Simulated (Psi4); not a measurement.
**SnHSCl (SMILES [SH][Sn][Cl]) at M06-L/def2-SVP (core potential)**

Aim: the vertical ionisation energy of SnHSCl at M06-L/def2-SVP (core potential), from 2 runs. 

Program for the calculation: Psi4 1.11.

## 1. Starting point

SnHSCl: 4 atoms, total charge 0, spin state singlet. As SMILES, `[SH][Sn][Cl]`. Geometry: relaxed at PBE0-D4/def2-TZVP.

Bond lengths: S1–Sn2 2.427 Å, Sn2–Cl3 2.379 Å, S1–H4 1.344 Å. Angles: S1–Sn2–Cl3 96.5°, Sn2–S1–H4 93.1°.

## 2. The energy at M06-L/def2-SVP (core potential)

job.py

```python
import psi4

psi4.set_memory('1600 MB')
psi4.set_num_threads(1)
psi4.core.set_output_file('psi4.out', False)

geom = psi4.geometry("""
0 1
S      0.185700     1.488500    -0.409700
Sn    -1.395700    -0.351700    -0.341800
Cl     0.088800    -1.950300     0.607800
H      1.176700     0.753300     0.123400
units angstrom
symmetry c1
""")

options = {'basis': 'def2-SVP', 'reference': 'rks', 'puream': True, 'e_convergence': 1e-09, 'd_convergence': 1e-08, 'scf_type': 'pk', 'dft_radial_points': 99, 'dft_spherical_points': 590}
psi4.set_options(options)

E = psi4.energy('m06-l')
print('E =', round(E, 9))
```

On the command line:

```sh
$ python job.py
```

psi4.out:

```text
[...]
    !!!  WARNING: ECP capability is in beta. Please check occupations closely.  !!!
[...]
  Running in c1 symmetry.
[...]
  Nuclear repulsion =  213.489034180479024
[...]
  Multiplicity = 1
[...]
  Nalpha       = 28
  Nbeta        = 28
[...]
    Number of basis functions: 67
[...]
   @RKS iter   1: -1073.17310357981114   -1.21441e+00   6.73294e-03 ADIIS/DIIS
[...]
   @RKS iter  13: -1073.28413184969463   -6.82121e-13   1.64674e-09 DIIS
[...]
    Orbital Energies [Eh]
    ---------------------
    Doubly Occupied:
       1A   -101.109525     2A    -88.494540     3A     -9.378928
       4A     -7.891385     5A     -7.087877     6A     -7.083688
       7A     -7.082504     8A     -5.804430     9A     -5.800231
      10A     -5.797264    11A     -5.050786    12A     -3.406970
      13A     -3.402709    14A     -3.398704    15A     -1.007961
      16A     -1.006068    17A     -1.003004    18A     -1.002980
      19A     -0.999943    20A     -0.751419    21A     -0.682914
      22A     -0.439394    23A     -0.376499    24A     -0.305592
      25A     -0.289930    26A     -0.282496    27A     -0.246958
      28A     -0.237971
[...]
  @RKS Final Energy: -1073.28413184969463
   => Energetics <=
    Nuclear Repulsion Energy =            213.4890341804790239
    One-Electron Energy =               -1988.7776907718334769
    Two-Electron Energy =                 774.6261134711529621
    DFT Exchange-Correlation Energy =     -72.6215887294930269
    Empirical Dispersion Energy =           0.0000000000000000
    VV10 Nonlocal Energy =                  0.0000000000000000
    Total Energy =                      -1073.2841318496946315
[...]
 Multipole Moments:
 ------------------------------------------------------------------------------------
     Multipole            Electronic (a.u.)      Nuclear  (a.u.)        Total (a.u.)
 ------------------------------------------------------------------------------------
 L = 1.  Multiply by 2.5417464519 to convert [e a0] to [Debye]
 Dipole X            :        -41.9444718           41.1784221           -0.7660497
 Dipole Y            :         -3.9986569            4.0920540            0.0933971
 Dipole Z            :        -11.8515965           11.5845444           -0.2670521
 Magnitude           :                                                    0.8166223
[...]
```

On the terminal:

```text
E = -1073.28413185
```

Wall time 27 s (1 thread of Intel Xeon at 2.50GHz (Skylake/Cascade Lake), shared host); peak memory 1.1 GiB.

## 3. The doublet cation: energy and gradient at UM06-L/def2-SVP (core potential)

job.py

```python
import psi4

psi4.set_memory('1600 MB')
psi4.set_num_threads(1)
psi4.set_output_file('run.log', False)

mol = psi4.geometry("""
1 2
S      0.35092214     2.81285734    -0.77422079
Sn    -2.63749075    -0.66461668    -0.64590839
Cl     0.16780768    -3.68553286     1.14857554
H      2.22364073     1.42353069     0.23319220
units bohr
symmetry c1
""")

options = {'basis': 'def2-SVP', 'reference': 'uks', 'puream': True, 'e_convergence': 1e-09, 'd_convergence': 1e-08, 'scf_type': 'pk', 'dft_radial_points': 99, 'dft_spherical_points': 590, 'maxiter': 200}
psi4.set_options(options)

result, w = psi4.gradient("m06-l", molecule=mol, return_wfn=True)
psi4.oeprop(w, "QUADRUPOLE", "MAYER_INDICES", "MULLIKEN_CHARGES")
print('gradient / Eh bohr^-1')
print(result.np.round(6))
print(f'energy = {w.energy():.10f} Eh')
for k, v in sorted(psi4.core.scalar_variables().items()):
    print(f'{k:45s} {v:18.10f}')
```

On the command line:

```sh
$ python job.py
```

run.log:

```text
[...]
    !!!  WARNING: ECP capability is in beta. Please check occupations closely.  !!!
[...]
  Running in c1 symmetry.
[...]
  Nuclear repulsion =  213.489034279884720
[...]
  Multiplicity = 2
[...]
  Nalpha       = 28
  Nbeta        = 27
[...]
    Number of basis functions: 67
[...]
   @UKS iter   1: -1072.88369442694193   -9.14713e-01   4.85686e-03 ADIIS/DIIS
[...]
   @UKS iter  16: -1072.93958118131309   -3.86535e-12   7.19486e-09 DIIS
[...]
   @S^2 Observed:                7.533867682E-01
[...]
  @UKS Final Energy: -1072.93958118131309
   => Energetics <=
    Nuclear Repulsion Energy =            213.4890342798847200
    One-Electron Energy =               -1975.3185669908982618
    Two-Electron Energy =                 761.1881357527597629
    DFT Exchange-Correlation Energy =     -72.2981842230592520
    Empirical Dispersion Energy =           0.0000000000000000
    VV10 Nonlocal Energy =                  0.0000000000000000
    Total Energy =                      -1072.9395811813130877
[...]
  -Total Gradient:
     Atom            X                  Y                   Z
    ------   -----------------  -----------------  -----------------
       1        0.000807452638    -0.012740462520     0.004133109312
       2       -0.002042487690     0.010087787379    -0.003708862452
       3        0.005806514805    -0.000443465135     0.001943564632
       4       -0.004547602281     0.003172588893    -0.002383069473
[...]
 Multipole Moments:
 ------------------------------------------------------------------------------------
     Multipole            Electronic (a.u.)      Nuclear  (a.u.)        Total (a.u.)
 ------------------------------------------------------------------------------------
 L = 1.  Multiply by 2.5417464519 to convert [e a0] to [Debye]
 Dipole X            :        -41.6350413           41.1784220           -0.4566193
 Dipole Y            :         -3.6286006            4.0920541            0.4634535
 Dipole Z            :        -11.8679557           11.5845445           -0.2834113
 Magnitude           :                                                    0.7096564
 L = 2.  Multiply by 1.3450342976 to convert [e a0^2] to [Debye ang]
 Quadrupole XX       :       -178.3974110          150.7046730          -27.6927380
 Quadrupole XY       :        -21.9214139           23.9456255            2.0242116
[...]
  Mulliken Charges: (a.u.)
   Center  Symbol    Alpha    Beta     Spin     Total
       1     S     8.25518  7.81700  0.43818 -0.07217
       2    SN    10.64249 10.31687  0.32562  1.04064
       3    CL     8.70273  8.44928  0.25345 -0.15201
       4     H     0.39960  0.41685 -0.01725  0.18354
   Total alpha = 28.00000, Total beta = 27.00000, Total charge =  1.00000
  Mayer Bond Indices:
  Total Bond Index:
  Irrep: 1 Size: 4 x 4
[...]
```

The script printed:

```text
gradient / Eh bohr^-1
[[ 0.000807 -0.01274   0.004133]
 [-0.002042  0.010088 -0.003709]
 [ 0.005807 -0.000443  0.001944]
 [-0.004548  0.003173 -0.002383]]
energy = -1072.9395811813 Eh
CURRENT ENERGY                                  -1072.9395811813
CURRENT REFERENCE ENERGY                        -1072.9395811813
DD SOLVATION ENERGY                                 0.0000000000
DFT FUNCTIONAL TOTAL ENERGY                     -1072.9395811813
DFT TOTAL ENERGY                                -1072.9395811813
DFT VV10 ENERGY                                     0.0000000000
DFT XC ENERGY                                     -72.2981842231
GRID ELECTRONS ALPHA                               27.9999995409
GRID ELECTRONS BETA                                26.9999995859
GRID ELECTRONS TOTAL                               54.9999991268
NUCLEAR REPULSION ENERGY                          213.4890342799
ONE-ELECTRON ENERGY                             -1975.3185669909
PCM POLARIZATION ENERGY                             0.0000000000
PE ENERGY                                           0.0000000000
SCF ITERATION ENERGY                            -1072.9395811813
SCF ITERATIONS                                     16.0000000000
SCF TOTAL ENERGY                                -1072.9395811813
TWO-ELECTRON ENERGY                               761.1881357528
XC GRID RADIAL POINTS                              99.0000000000
XC GRID SPHERICAL POINTS                          590.0000000000
XC GRID TOTAL POINTS                           218792.0000000000
```

Wall time 59 s (1 thread of Intel Xeon at 2.50GHz (Skylake/Cascade Lake), shared host); peak memory 1.1 GiB.

## 4. What came out

At M06-L/def2-SVP (core potential):

| quantity | value |
| --- | --- |
| singlet SnHSCl: total energy | -1073.28413 Eh |
| singlet SnHSCl: dipole moment | 2.08 D |
| singlet SnHSCl: HOMO energy | -6.48 eV |
| singlet SnHSCl: LUMO energy | -3.13 eV |
| singlet SnHSCl: HOMO–LUMO gap | 3.35 eV |
| doublet cation: total energy | -1072.93958 Eh |
| doublet cation: HOMO energy (highest over α and β) | -12.57 eV |
| doublet cation: LUMO energy (lowest over α and β) | -12.29 eV |
| doublet cation: ⟨S²⟩ | 0.753 |
| doublet cation: largest force on an atom | 0.690 eV/Å |
| vertical ionisation energy (to the doublet cation) | 9.376 eV |

Removing an electron at fixed nuclei costs 9.38 eV (216 kcal/mol). −ε(HOMO) before ionisation, 6.48 eV, is 2.90 eV below this ionisation energy. Mulliken charges (doublet cation) run from -0.15 on Cl3 to +1.04 on Sn2; they depend strongly on the basis.
